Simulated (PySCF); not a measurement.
# CH₃F₃Si: core binding energies at several levels of theory, part 2 of 2

PySCF 2.14.0. Atoms count from 0. The steps go on from the part before.

## (7) Core holes by ΔSCF: HF, X2C

Job settings and geometry (Å):

```
{"job": {"kind": "xps", "xc": "HF"}, "charge": 0, "multiplicity": 1}
F      1.415657    -0.235402    -1.271938
C      0.948144    -0.126120    -0.019377
F      1.586456     0.903880     0.554095
F      1.311069    -1.236358     0.639985
Si    -0.967560     0.124068     0.006106
H     -1.267480     1.377603    -0.737399
H     -1.587033    -1.055895    -0.655486
H     -1.389816     0.226947     1.429282
```

Level: delta-SCF UKS HF, pcX-2 on the ionised atom, pcseg-1 elsewhere, spin-free X2C.

The program printed:

```text
ground state, core basis on atom 0 (F), 120 functions
  cycle   1  E = -627.45930166  |g| = 8.74e-01
  cycle   2  E = -627.57866027  |g| = 5.37e-01
  cycle   3  E = -627.62546619  |g| = 6.16e-02
  cycle   4  E = -627.62694326  |g| = 1.97e-02
  cycle   5  E = -627.62709129  |g| = 3.63e-03
  cycle   6  E = -627.62709823  |g| = 7.97e-04
  cycle   7  E = -627.62709853  |g| = 2.41e-04
  E(ground) = -627.62709853 Eh
hole in F 1s of atom 0
  cycle   1  E = -601.26655878  |g| = 2.56e+00
  cycle   2  E = -601.92587820  |g| = 1.17e+00
  cycle   3  E = -602.14852840  |g| = 9.34e-02
  cycle   4  E = -602.15072027  |g| = 2.86e-02
  cycle   5  E = -602.15103476  |g| = 1.24e-02
  cycle   6  E = -602.15113934  |g| = 3.89e-03
  cycle   7  E = -602.15115271  |g| = 1.29e-03
  cycle   8  E = -602.15115482  |g| = 5.62e-04
  cycle   9  E = -602.15115544  |g| = 2.09e-04
  E(ion) = -602.15115544 Eh   <S^2> = 0.7619   hole on atom = 1.000   binding energy = 693.236 eV
ground state, core basis on atom 1 (C), 120 functions
  cycle   1  E = -627.58804262  |g| = 7.00e-02
  cycle   2  E = -627.58854565  |g| = 3.94e-02
  cycle   3  E = -627.58877482  |g| = 4.04e-03
  cycle   4  E = -627.58877858  |g| = 6.30e-04
  cycle   5  E = -627.58877876  |g| = 2.75e-04
  E(ground) = -627.58877876 Eh
hole in C 1s of atom 1
  cycle   1  E = -616.09571549  |g| = 1.48e+00
  cycle   2  E = -616.37885232  |g| = 9.08e-01
  cycle   3  E = -616.61266461  |g| = 1.95e-01
  cycle   4  E = -616.62586937  |g| = 4.54e-02
  cycle   5  E = -616.62715756  |g| = 2.11e-02
  cycle   6  E = -616.62791747  |g| = 1.37e-02
  cycle   7  E = -616.62851042  |g| = 6.28e-03
  cycle   8  E = -616.62864684  |g| = 1.43e-03
  cycle   9  E = -616.62865074  |g| = 5.95e-04
  cycle  10  E = -616.62865137  |g| = 2.48e-04
  E(ion) = -616.62865137 Eh   <S^2> = 0.8090   hole on atom = 1.000   binding energy = 298.240 eV
ground state, core basis on atom 4 (Si), 131 functions
  cycle   1  E = -627.63858662  |g| = 7.32e-02
  cycle   2  E = -627.63878542  |g| = 8.08e-03
  cycle   3  E = -627.63879723  |g| = 2.41e-03
  cycle   4  E = -627.63879866  |g| = 6.37e-04
  cycle   5  E = -627.63879884  |g| = 1.58e-04
  E(ground) = -627.63879884 Eh
hole in Si 1s of atom 4
  cycle   1  E = -558.66175686  |g| = 4.31e+00
  cycle   2  E = -559.61533443  |g| = 9.93e-01
  cycle   3  E = -559.70038225  |g| = 7.45e-02
  cycle   4  E = -559.70151296  |g| = 2.06e-02
  cycle   5  E = -559.70166772  |g| = 6.69e-03
  cycle   6  E = -559.70170883  |g| = 3.01e-03
  cycle   7  E = -559.70172575  |g| = 1.76e-03
  cycle   8  E = -559.70173497  |g| = 7.80e-04
  cycle   9  E = -559.70173697  |g| = 2.70e-04
  E(ion) = -559.70173697 Eh   <S^2> = 0.7552   hole on atom = 1.000   binding energy = 1848.662 eV
hole in Si 2p of atom 4
  cycle   1  E = -623.37251909  |g| = 1.20e+00
  cycle   2  E = -623.65972876  |g| = 3.76e-01
  cycle   3  E = -623.67995811  |g| = 3.35e-02
  cycle   4  E = -623.68046819  |g| = 1.75e-02
  cycle   5  E = -623.68064460  |g| = 7.36e-03
  cycle   6  E = -623.68074551  |g| = 3.98e-03
  cycle   7  E = -623.68078894  |g| = 1.75e-03
  cycle   8  E = -623.68079828  |g| = 5.95e-04
  cycle   9  E = -623.68079906  |g| = 1.61e-04
  E(ion) = -623.68079906 Eh   <S^2> = 0.7629   hole on atom = 1.002   binding energy = 107.703 eV
  2p3/2 = 107.501 eV   2p1/2 = 108.095 eV
```

Run time: 5.2 s. Hardware: 1 thread of AMD EPYC 9R45, shared host; peak memory 0.47 GiB.

The holes in one table. −ε is the ground-state orbital energy:

| hole | stands for | environment | ΔSCF (eV; 2p as the shell's mean) | −ε (eV) | ⟨S²⟩ |
| --- | --- | --- | --- | --- | --- |
| F1s on F0 | F0, F2, F3 | fluorine of a CF3 group | 693.24 | 717.3 | 0.762 |
| C1s on C1 | C1 | CF3 carbon | 298.24 | 312.7 | 0.809 |
| Si1s on Si4 | Si4 | silicon bonded to C, 3 H | 1848.66 | 1877.0 | 0.755 |
| Si2p on Si4 | Si4 | silicon bonded to C, 3 H | 107.70 | 116.1 | 0.763 |

Each hole run stands for the others of its class of like atoms.

With the spin-orbit splitting: Si4 2p3/2 107.50, 2p1/2 108.10 eV. The table gives each 2p level as the mean over the whole 2p shell (two parts 2p3/2, one part 2p1/2), which differs a little from the single hole in the log.

## (8) Core-electron binding energies: SCAN, X2C

Same as in step 7 but for these lines:

```diff
@@ -1,2 +1,2 @@
-{"job": {"kind": "xps", "xc": "HF"}, "charge": 0, "multiplicity": 1}
+{"job": {"kind": "xps", "basis": "pcX-1"}, "charge": 0, "multiplicity": 1}
 F      1.415657    -0.235402    -1.271938
```

With the program's defaults for keys left out, this is: delta-SCF UKS SCAN, pcX-1 on the ionised atom, pcseg-1 elsewhere, spin-free X2C.

The program printed:

```text
ground state, core basis on atom 0 (F), 99 functions
  cycle   1  E = -629.48515248  |g| = 7.93e-01
  cycle   2  E = -629.28457080  |g| = 1.39e+00
  cycle   3  E = -629.58051978  |g| = 4.45e-02
  cycle   4  E = -629.58082566  |g| = 2.79e-02
  cycle   5  E = -629.58095225  |g| = 9.17e-03
  cycle   6  E = -629.58096388  |g| = 2.86e-03
  cycle   7  E = -629.58096354  |g| = 5.95e-04
  cycle   8  E = -629.58096340  |g| = 5.90e-05
  E(ground) = -629.60422528 Eh
hole in F 1s of atom 0
  cycle   1  E = -603.19744698  |g| = 2.57e+00
  cycle   2  E = -602.95745995  |g| = 2.21e+00
  cycle   3  E = -603.94203566  |g| = 6.07e-01
  cycle   4  E = -604.00335359  |g| = 4.44e-01
  cycle   5  E = -604.06714925  |g| = 3.57e-02
  cycle   6  E = -604.06758273  |g| = 7.53e-03
  cycle   7  E = -604.06761912  |g| = 1.45e-03
  cycle   8  E = -604.06762125  |g| = 7.53e-04
  cycle   9  E = -604.06762061  |g| = 4.63e-04
  E(ion) = -604.09753107 Eh   <S^2> = 0.7568   hole on atom = 1.000   binding energy = 694.073 eV
ground state, core basis on atom 1 (C), 99 functions
  cycle   1  E = -629.57925731  |g| = 3.95e-02
  cycle   2  E = -629.57900608  |g| = 5.21e-02
  cycle   3  E = -629.57950302  |g| = 1.00e-02
  cycle   4  E = -629.57951662  |g| = 3.89e-03
  cycle   5  E = -629.57951873  |g| = 6.04e-04
  cycle   6  E = -629.57952117  |g| = 2.24e-04
  E(ground) = -629.60017934 Eh
hole in C 1s of atom 1
  cycle   1  E = -618.09751256  |g| = 1.50e+00
  cycle   2  E = -613.62971548  |g| = 3.21e+00
  cycle   3  E = -618.51208047  |g| = 4.85e-01
  cycle   4  E = -618.58146729  |g| = 4.15e-01
  cycle   5  E = -618.63184791  |g| = 1.07e-01
  cycle   6  E = -618.63575532  |g| = 9.82e-03
  cycle   7  E = -618.63579449  |g| = 9.09e-03
  cycle   8  E = -618.63582424  |g| = 3.92e-03
  cycle   9  E = -618.63583288  |g| = 1.21e-03
  cycle  10  E = -618.63583465  |g| = 3.66e-04
  E(ion) = -618.65957114 Eh   <S^2> = 0.7716   hole on atom = 1.000   binding energy = 297.709 eV
ground state, core basis on atom 4 (Si), 111 functions
  cycle   1  E = -629.67745288  |g| = 1.83e-01
  cycle   2  E = -629.67724591  |g| = 5.78e-02
  cycle   3  E = -629.67709450  |g| = 6.34e-02
  cycle   4  E = -629.67789731  |g| = 9.85e-03
  cycle   5  E = -629.67791030  |g| = 2.55e-03
  cycle   6  E = -629.67791020  |g| = 1.68e-04
  E(ground) = -629.65747292 Eh
hole in Si 1s of atom 4
  cycle   1  E = -560.72371721  |g| = 4.35e+00
  cycle   2  E = -561.03612822  |g| = 2.01e+00
  cycle   3  E = -561.56716920  |g| = 6.58e-01
  cycle   4  E = -561.73769457  |g| = 3.15e-01
  cycle   5  E = -561.76749855  |g| = 9.20e-02
  cycle   6  E = -561.77077820  |g| = 2.29e-02
  cycle   7  E = -561.77098752  |g| = 9.04e-03
  cycle   8  E = -561.77103060  |g| = 1.54e-03
  cycle   9  E = -561.77103104  |g| = 3.62e-04
  E(ion) = -561.76102150 Eh   <S^2> = 0.7524   hole on atom = 1.000   binding energy = 1847.557 eV
hole in Si 2p of atom 4
  cycle   1  E = -625.37805778  |g| = 1.22e+00
  cycle   2  E = -625.35875126  |g| = 9.94e-01
  cycle   3  E = -625.66054218  |g| = 2.71e-01
  cycle   4  E = -625.68563122  |g| = 1.05e-01
  cycle   5  E = -625.68847424  |g| = 3.21e-02
  cycle   6  E = -625.68897817  |g| = 7.90e-03
  cycle   7  E = -625.68900615  |g| = 1.70e-03
  cycle   8  E = -625.68900995  |g| = 4.02e-04
  E(ion) = -625.68238005 Eh   <S^2> = 0.7525   hole on atom = 1.002   binding energy = 108.168 eV
  2p3/2 = 107.941 eV   2p1/2 = 108.561 eV
```

Run time: 5 s. Hardware: 1 thread of AMD EPYC 9R45, shared host; peak memory 0.47 GiB.

Binding energies by hole, beside the orbital energy of the ground state; the difference holds orbital relaxation and, for a density functional, its self-interaction error:

| hole | stands for | environment | ΔSCF (eV; 2p as the shell's mean) | −ε (eV) | ⟨S²⟩ |
| --- | --- | --- | --- | --- | --- |
| F1s on F0 | F0, F2, F3 | fluorine of a CF3 group | 694.07 | 667.4 | 0.757 |
| C1s on C1 | C1 | CF3 carbon | 297.71 | 280.1 | 0.772 |
| Si1s on Si4 | Si4 | silicon bonded to C, 3 H | 1847.56 | 1794.1 | 0.752 |
| Si2p on Si4 | Si4 | silicon bonded to C, 3 H | 108.15 | 97.1 | 0.752 |

Each hole run stands for the others of its class of like atoms.

With the spin-orbit splitting: Si4 2p3/2 107.94, 2p1/2 108.56 eV. The table gives each 2p level as the mean over the whole 2p shell (two parts 2p3/2, one part 2p1/2), which differs a little from the single hole in the log.

## (9) X-ray photoelectron lines: SCAN, X2C

Same as in step 8 but for these lines:

```diff
@@ -1,2 +1,2 @@
-{"job": {"kind": "xps", "basis": "pcX-1"}, "charge": 0, "multiplicity": 1}
+{"job": {"kind": "xps", "basis": "def2-TZVP"}, "charge": 0, "multiplicity": 1}
 F      1.415657    -0.235402    -1.271938
```

Method: delta-SCF UKS SCAN, def2-TZVP on the ionised atom, pcseg-1 elsewhere, spin-free X2C.

The program printed:

```text
ground state, core basis on atom 0 (F), 106 functions
  cycle   1  E = -629.54467327  |g| = 7.86e-01
  cycle   2  E = -629.33834320  |g| = 1.40e+00
  cycle   3  E = -629.64040408  |g| = 4.76e-02
  cycle   4  E = -629.64059442  |g| = 4.11e-02
  cycle   5  E = -629.64084699  |g| = 7.59e-03
  cycle   6  E = -629.64085809  |g| = 2.21e-03
  cycle   7  E = -629.64086105  |g| = 7.60e-04
  cycle   8  E = -629.64085992  |g| = 6.11e-05
  E(ground) = -629.66433841 Eh
hole in F 1s of atom 0
  cycle   1  E = -603.24802210  |g| = 2.46e+00
  cycle   2  E = -603.03865991  |g| = 1.98e+00
  cycle   3  E = -603.95941197  |g| = 6.51e-01
  cycle   4  E = -604.05251737  |g| = 4.12e-01
  cycle   5  E = -604.10660483  |g| = 4.01e-02
  cycle   6  E = -604.10715300  |g| = 7.37e-03
  cycle   7  E = -604.10718784  |g| = 1.39e-03
  cycle   8  E = -604.10719042  |g| = 3.86e-04
  E(ion) = -604.13779062 Eh   <S^2> = 0.7566   hole on atom = 1.000   binding energy = 694.613 eV
ground state, core basis on atom 1 (C), 106 functions
  cycle   1  E = -629.61111933  |g| = 9.66e-02
  cycle   2  E = -629.60824732  |g| = 1.65e-01
  cycle   3  E = -629.61248234  |g| = 8.94e-03
  cycle   4  E = -629.61249375  |g| = 3.54e-03
  cycle   5  E = -629.61249484  |g| = 9.40e-04
  cycle   6  E = -629.61249646  |g| = 2.71e-04
  E(ground) = -629.63341184 Eh
hole in C 1s of atom 1
  cycle   1  E = -618.13416214  |g| = 1.47e+00
  cycle   2  E = -613.77695695  |g| = 3.04e+00
  cycle   3  E = -618.51950253  |g| = 5.01e-01
  cycle   4  E = -618.60805285  |g| = 4.03e-01
  cycle   5  E = -618.65440607  |g| = 1.10e-01
  cycle   6  E = -618.65840704  |g| = 1.07e-02
  cycle   7  E = -618.65845030  |g| = 9.09e-03
  cycle   8  E = -618.65848033  |g| = 4.13e-03
  cycle   9  E = -618.65848948  |g| = 1.26e-03
  cycle  10  E = -618.65849213  |g| = 3.78e-04
  E(ion) = -618.68223452 Eh   <S^2> = 0.7697   hole on atom = 1.000   binding energy = 297.997 eV
ground state, core basis on atom 4 (Si), 108 functions
  cycle   1  E = -629.62651654  |g| = 4.31e-02
  cycle   2  E = -629.62649739  |g| = 3.61e-02
  cycle   3  E = -629.62664288  |g| = 1.55e-02
  cycle   4  E = -629.62668033  |g| = 8.75e-04
  cycle   5  E = -629.62668234  |g| = 4.96e-04
  E(ground) = -629.60714928 Eh
hole in Si 1s of atom 4
  cycle   1  E = -560.65275723  |g| = 2.95e+00
  cycle   2  E = -560.92320179  |g| = 1.58e+00
  cycle   3  E = -561.42173782  |g| = 5.62e-01
  cycle   4  E = -561.56504787  |g| = 2.15e-01
  cycle   5  E = -561.57659280  |g| = 7.22e-02
  cycle   6  E = -561.57897289  |g| = 1.34e-02
  cycle   7  E = -561.57905125  |g| = 3.78e-03
  cycle   8  E = -561.57905941  |g| = 6.52e-04
  cycle   9  E = -561.57906027  |g| = 4.10e-04
  E(ion) = -561.56961572 Eh   <S^2> = 0.7523   hole on atom = 1.000   binding energy = 1851.396 eV
hole in Si 2p of atom 4
  cycle   1  E = -625.32546688  |g| = 1.18e+00
  cycle   2  E = -625.30656546  |g| = 9.11e-01
  cycle   3  E = -625.59447019  |g| = 3.05e-01
  cycle   4  E = -625.62830806  |g| = 9.26e-02
  cycle   5  E = -625.63064967  |g| = 3.07e-02
  cycle   6  E = -625.63109854  |g| = 8.13e-03
  cycle   7  E = -625.63113138  |g| = 1.04e-03
  cycle   8  E = -625.63113223  |g| = 4.78e-04
  E(ion) = -625.62642203 Eh   <S^2> = 0.7523   hole on atom = 1.003   binding energy = 108.321 eV
  2p3/2 = 108.101 eV   2p1/2 = 108.712 eV
```

Wall time 5.5 s (1 thread of AMD EPYC 9R45, shared host); peak memory 0.47 GiB.

The holes in one table. −ε is the ground-state orbital energy:

| hole | stands for | environment | ΔSCF (eV; 2p as the shell's mean) | −ε (eV) | ⟨S²⟩ |
| --- | --- | --- | --- | --- | --- |
| F1s on F0 | F0, F2, F3 | fluorine of a CF3 group | 694.61 | 667.8 | 0.757 |
| C1s on C1 | C1 | CF3 carbon | 298.00 | 280.0 | 0.770 |
| Si1s on Si4 | Si4 | silicon bonded to C, 3 H | 1851.40 | 1795.1 | 0.752 |
| Si2p on Si4 | Si4 | silicon bonded to C, 3 H | 108.30 | 97.1 | 0.752 |

Each hole run stands for the others of its class of like atoms.

With the spin-orbit splitting: Si4 2p3/2 108.10, 2p1/2 108.71 eV. The table gives each 2p level as the mean over the whole 2p shell (two parts 2p3/2, one part 2p1/2), which differs a little from the single hole in the log.

## (10) Core holes by ΔSCF: SCAN, non-relativistic

Same as in step 9 but for these lines:

```diff
@@ -1,2 +1,2 @@
-{"job": {"kind": "xps", "basis": "def2-TZVP"}, "charge": 0, "multiplicity": 1}
+{"job": {"kind": "xps", "x2c": false}, "charge": 0, "multiplicity": 1}
 F      1.415657    -0.235402    -1.271938
```

With the program's defaults for keys left out, this is: delta-SCF UKS SCAN, pcX-2 on the ionised atom, pcseg-1 elsewhere, non-relativistic.

The program printed:

```text
ground state, core basis on atom 0 (F), 120 functions
  cycle   1  E = -628.73311702  |g| = 7.84e-01
  cycle   2  E = -628.53217049  |g| = 1.39e+00
  cycle   3  E = -628.82708099  |g| = 4.88e-02
  cycle   4  E = -628.82724484  |g| = 4.36e-02
  cycle   5  E = -628.82752293  |g| = 8.32e-03
  cycle   6  E = -628.82753405  |g| = 2.21e-03
  cycle   7  E = -628.82753602  |g| = 8.49e-04
  cycle   8  E = -628.82753596  |g| = 7.17e-05
  E(ground) = -628.85139156 Eh
hole in F 1s of atom 0
  cycle   1  E = -602.45997121  |g| = 2.57e+00
  cycle   2  E = -602.21858652  |g| = 2.25e+00
  cycle   3  E = -603.22288767  |g| = 6.00e-01
  cycle   4  E = -603.27592210  |g| = 4.57e-01
  cycle   5  E = -603.34336735  |g| = 3.46e-02
  cycle   6  E = -603.34377090  |g| = 9.19e-03
  cycle   7  E = -603.34382040  |g| = 1.65e-03
  cycle   8  E = -603.34382174  |g| = 6.21e-04
  cycle   9  E = -603.34382125  |g| = 5.56e-04
  cycle  10  E = -603.34382088  |g| = 1.16e-04
  E(ion) = -603.37459684 Eh   <S^2> = 0.7573   hole on atom = 1.000   binding energy = 693.259 eV
ground state, core basis on atom 1 (C), 120 functions
  cycle   1  E = -628.79841655  |g| = 1.00e-01
  cycle   2  E = -628.79571173  |g| = 1.60e-01
  cycle   3  E = -628.79966532  |g| = 1.23e-02
  cycle   4  E = -628.79968305  |g| = 7.39e-03
  cycle   5  E = -628.79968992  |g| = 1.24e-03
  cycle   6  E = -628.79968911  |g| = 3.42e-04
  E(ground) = -628.82044156 Eh
hole in C 1s of atom 1
  cycle   1  E = -617.32113643  |g| = 1.50e+00
  cycle   2  E = -612.74414241  |g| = 3.27e+00
  cycle   3  E = -617.73957489  |g| = 4.79e-01
  cycle   4  E = -617.80571507  |g| = 4.19e-01
  cycle   5  E = -617.85647049  |g| = 1.04e-01
  cycle   6  E = -617.86009348  |g| = 9.60e-03
  cycle   7  E = -617.86012447  |g| = 9.11e-03
  cycle   8  E = -617.86015071  |g| = 4.18e-03
  cycle   9  E = -617.86015908  |g| = 1.32e-03
  cycle  10  E = -617.86016002  |g| = 4.13e-04
  E(ion) = -617.88400869 Eh   <S^2> = 0.7711   hole on atom = 1.000   binding energy = 297.595 eV
ground state, core basis on atom 4 (Si), 131 functions
  cycle   1  E = -628.82243624  |g| = 2.86e-02
  cycle   2  E = -628.82246013  |g| = 1.64e-02
  cycle   3  E = -628.82248966  |g| = 9.39e-03
  cycle   4  E = -628.82250050  |g| = 2.65e-03
  cycle   5  E = -628.82250474  |g| = 6.58e-04
  cycle   6  E = -628.82250412  |g| = 1.45e-04
  E(ground) = -628.80357981 Eh
hole in Si 1s of atom 4
  cycle   1  E = -560.03618512  |g| = 4.32e+00
  cycle   2  E = -560.32435367  |g| = 2.03e+00
  cycle   3  E = -560.86455316  |g| = 6.78e-01
  cycle   4  E = -561.04265755  |g| = 3.25e-01
  cycle   5  E = -561.07379454  |g| = 9.66e-02
  cycle   6  E = -561.07729158  |g| = 2.44e-02
  cycle   7  E = -561.07750391  |g| = 1.08e-02
  cycle   8  E = -561.07756221  |g| = 1.91e-03
  cycle   9  E = -561.07756469  |g| = 4.42e-04
  E(ion) = -561.06757966 Eh   <S^2> = 0.7526   hole on atom = 1.000   binding energy = 1843.190 eV
hole in Si 2p of atom 4
  cycle   1  E = -624.52505233  |g| = 1.22e+00
  cycle   2  E = -624.49831542  |g| = 1.00e+00
  cycle   3  E = -624.80566969  |g| = 2.83e-01
  cycle   4  E = -624.83274049  |g| = 1.08e-01
  cycle   5  E = -624.83573153  |g| = 3.41e-02
  cycle   6  E = -624.83625802  |g| = 1.02e-02
  cycle   7  E = -624.83630628  |g| = 2.42e-03
  cycle   8  E = -624.83630916  |g| = 4.32e-04
  E(ion) = -624.83098075 Eh   <S^2> = 0.7525   hole on atom = 1.002   binding energy = 108.100 eV
  2p3/2 = 107.878 eV   2p1/2 = 108.494 eV
```

Wall time 6.2 s (1 thread of AMD EPYC 9R45, shared host); peak memory 0.47 GiB.

The holes in one table. −ε is the ground-state orbital energy:

| hole | stands for | environment | ΔSCF (eV; 2p as the shell's mean) | −ε (eV) | ⟨S²⟩ |
| --- | --- | --- | --- | --- | --- |
| F1s on F0 | F0, F2, F3 | fluorine of a CF3 group | 693.26 | 667.2 | 0.757 |
| C1s on C1 | C1 | CF3 carbon | 297.60 | 280.0 | 0.771 |
| Si1s on Si4 | Si4 | silicon bonded to C, 3 H | 1843.19 | 1790.0 | 0.753 |
| Si2p on Si4 | Si4 | silicon bonded to C, 3 H | 108.08 | 97.0 | 0.753 |

Each hole run stands for the others of its class of like atoms.

With the spin-orbit splitting: Si4 2p3/2 107.88, 2p1/2 108.49 eV. The table gives each 2p level as the mean over the whole 2p shell (two parts 2p3/2, one part 2p1/2), which differs a little from the single hole in the log.

## (11) Results

This closing draws on all 2 parts.

```
                                           quantity                 value
                                        point group                   C3v
               rotational constants (main isotopes)  5.34, 2.94, 2.94 GHz
                   F1s binding energies, SCAN/pcX-2          F0 693.90 eV
                   C1s binding energies, SCAN/pcX-2          C1 297.69 eV
                  Si1s binding energies, SCAN/pcX-2        Si4 1847.54 eV
                  Si2p binding energies, SCAN/pcX-2         Si4 108.04 eV
                  F1s binding energies, B3LYP/pcX-2          F0 693.57 eV
                  C1s binding energies, B3LYP/pcX-2          C1 297.72 eV
                 Si1s binding energies, B3LYP/pcX-2        Si4 1846.23 eV
                 Si2p binding energies, B3LYP/pcX-2         Si4 108.05 eV
                   F1s binding energies, PBE0/pcX-2          F0 693.00 eV
                   C1s binding energies, PBE0/pcX-2          C1 297.19 eV
                  Si1s binding energies, PBE0/pcX-2        Si4 1845.35 eV
                  Si2p binding energies, PBE0/pcX-2         Si4 107.69 eV
                    F1s binding energies, PBE/pcX-2          F0 692.64 eV
                    C1s binding energies, PBE/pcX-2          C1 296.43 eV
                   Si1s binding energies, PBE/pcX-2        Si4 1844.11 eV
                   Si2p binding energies, PBE/pcX-2         Si4 107.27 eV
                     F1s binding energies, HF/pcX-2          F0 693.24 eV
                     C1s binding energies, HF/pcX-2          C1 298.24 eV
                    Si1s binding energies, HF/pcX-2        Si4 1848.66 eV
                    Si2p binding energies, HF/pcX-2         Si4 107.70 eV
                   F1s binding energies, SCAN/pcX-1          F0 694.07 eV
                   C1s binding energies, SCAN/pcX-1          C1 297.71 eV
                  Si1s binding energies, SCAN/pcX-1        Si4 1847.56 eV
                  Si2p binding energies, SCAN/pcX-1         Si4 108.15 eV
               F1s binding energies, SCAN/def2-TZVP          F0 694.61 eV
               C1s binding energies, SCAN/def2-TZVP          C1 298.00 eV
              Si1s binding energies, SCAN/def2-TZVP        Si4 1851.40 eV
              Si2p binding energies, SCAN/def2-TZVP         Si4 108.30 eV
 F1s binding energies, SCAN/pcX-2, non-relativistic          F0 693.26 eV
 C1s binding energies, SCAN/pcX-2, non-relativistic          C1 297.60 eV
Si1s binding energies, SCAN/pcX-2, non-relativistic        Si4 1843.19 eV
Si2p binding energies, SCAN/pcX-2, non-relativistic         Si4 108.08 eV
```

What this shows: The optimisation took 11 steps and gained 0.108 eV; among the close pairs (by a distance rule), Si4–H6 changed most, from 1.446 to 1.488 Å. No frequency check was run at this level, so the end point may be a saddle.
